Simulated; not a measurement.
# InGa2As3: one candidate of a structure search

The task: take a trial cell of InGa2As3 to zero force and stress.

Program: an electronic-structure code. Level of theory: DFT PBE, scalar-relativistic, plane waves, PAW. These are calculated values, not measurements.

### Step 1. The system as given

The structure is tetragonal, space group I-4m2 (No. 119). Conventional cell: a = 3.985 Å, b = 3.985 Å, c = 16.906 Å, α = 90.00°, β = 90.00°, γ = 90.00°. In (site symmetry -4m2) is surrounded by 4 As at 2.44 Å. Ga (site symmetry 2mm) is surrounded by 4 As at 2.44 Å. Around As (site symmetry -4m2) lie 4 Ga at 2.44 Å. As (site symmetry 2mm) is surrounded by 2 In at 2.44 Å and 2 Ga at 2.44 Å.

Structure file:

```
In Ga As
1.0
    -1.99237    1.99237    8.45291
     1.99237   -1.99237    8.45291
     1.99237    1.99237   -8.45291
In Ga As
1 2 3
Direct
  0.00000 0.00000 0.00000
  0.66667 0.66667 0.00000
  0.33333 0.33333 0.00000
  0.25000 0.75000 0.50000
  0.91667 0.41667 0.50000
  0.58333 0.08333 0.50000
```

The start is an ordering of an alloy on its end members' structure types: elements ordered on the sites of the GaAs type, Ga/In on Ga (I-4m2, No. 119).

### Step 2. A first look at the guess

File input.yaml:

```yaml
crystal:
  lattice:
    - [-1.99237071, 1.99237071, 8.45291304]
    - [1.99237071, -1.99237071, 8.45291304]
    - [1.99237071, 1.99237071, -8.45291304]
  atoms:
    - { symbol: In, position: [0.0, 0.0, 0.0] }
    - { symbol: Ga, position: [0.66666667, 0.66666667, 0.0] }
    - { symbol: Ga, position: [0.33333333, 0.33333333, 0.0] }
    - { symbol: As, position: [0.25, 0.75, 0.5] }
    - { symbol: As, position: [0.91666667, 0.41666667, 0.5] }
    - { symbol: As, position: [0.58333333, 0.08333333, 0.5] }
basis:
  ecutwfc: 420
kpoints:
  mp_grid: { grid: [6, 6, 6] }
hamiltonian:
  xc: pbe
scf:
  occupations: { method: gaussian, width: 0.1 }
  lower_state_search: "off"
output:
  forces: true
  stress: true
  eigenvalues: true
```

The run is started by

```
$ dft run input.yaml --threads 1 --pin off --max-ram 2560MiB --backend cpu --events-out ev --progress --plain --runs-dir out
```

The program printed, shortened:

```text
Warning: RAYON_NUM_THREADS=1 ignored (pool sized by the plan → 1); use --threads N
[...]
Pseudopotentials: kind: paw
Pseudopotential: In, paw, valence charge 13, recommended cutoff 420 eV (normal), In.paw
Pseudopotential: Ga, paw, valence charge 13, recommended cutoff 420 eV (normal), Ga.paw
Pseudopotential: As, paw, valence charge 15, recommended cutoff 420 eV (normal), As.paw
Functional definition: PBE
[...]
Crystal: 6 atoms, lattice volume = 134.217 Å³
Basis set: ecut = 420 eV, 2625 PW (Γ), FFT grids on a1+a3, a2+a3, a3, exchange–correlation on 54×54×120 points (8 copies of the dense FFT grid, shifted against one another)
Bands: 51, of which v1, the nominal top of the filled ones, is band 42 counted from 1 (41 counted from 0)
[...]
SCF converged after 7 iterations
Free energy (F): -27733.199537 eV
[...]
E sigma→0 (E₀):  -27733.199537 eV
Entropy (-TS):   -0.000000 eV (-0.000 meV/atom)
Fermi energy:    9.560660 eV
[...]
--- Forces (eV/Å), atoms counted from 1 ---
  atom   1  In    -0.00000000    -0.00000000    -0.00000000
  atom   2  Ga    -0.00000000    -0.00000000     0.09554356
  atom   3  Ga    -0.00000000     0.00000000    -0.09554356
  atom   4  As     0.00000000     0.00000000     0.00000000
  atom   5  As     0.00000000    -0.00000000    -1.96580602
  atom   6  As     0.00000000     0.00000000     1.96580602
[...]
--- Stress (GPa, compression-positive) ---
       11.508496       0.000000       0.000000
        0.000000      11.508496       0.000000
        0.000000       0.000000      11.194062
  P = ⅓ Tr σ = 11.4037 GPa (114.037 kbar)
--- Band table (eV; the first three rows and the last of 30) ---
[...]
```

Wall time 21 s (1 thread of Arm Neoverse V1, shared host); peak memory 0.44 GiB.

The probe gives pressure 11.4 GPa, largest force 1.97 eV/Å, gap on this mesh 0.63 eV. A guess like this is first relaxed loosely on the coarse mesh.

(Continued in part 2 of 3.)
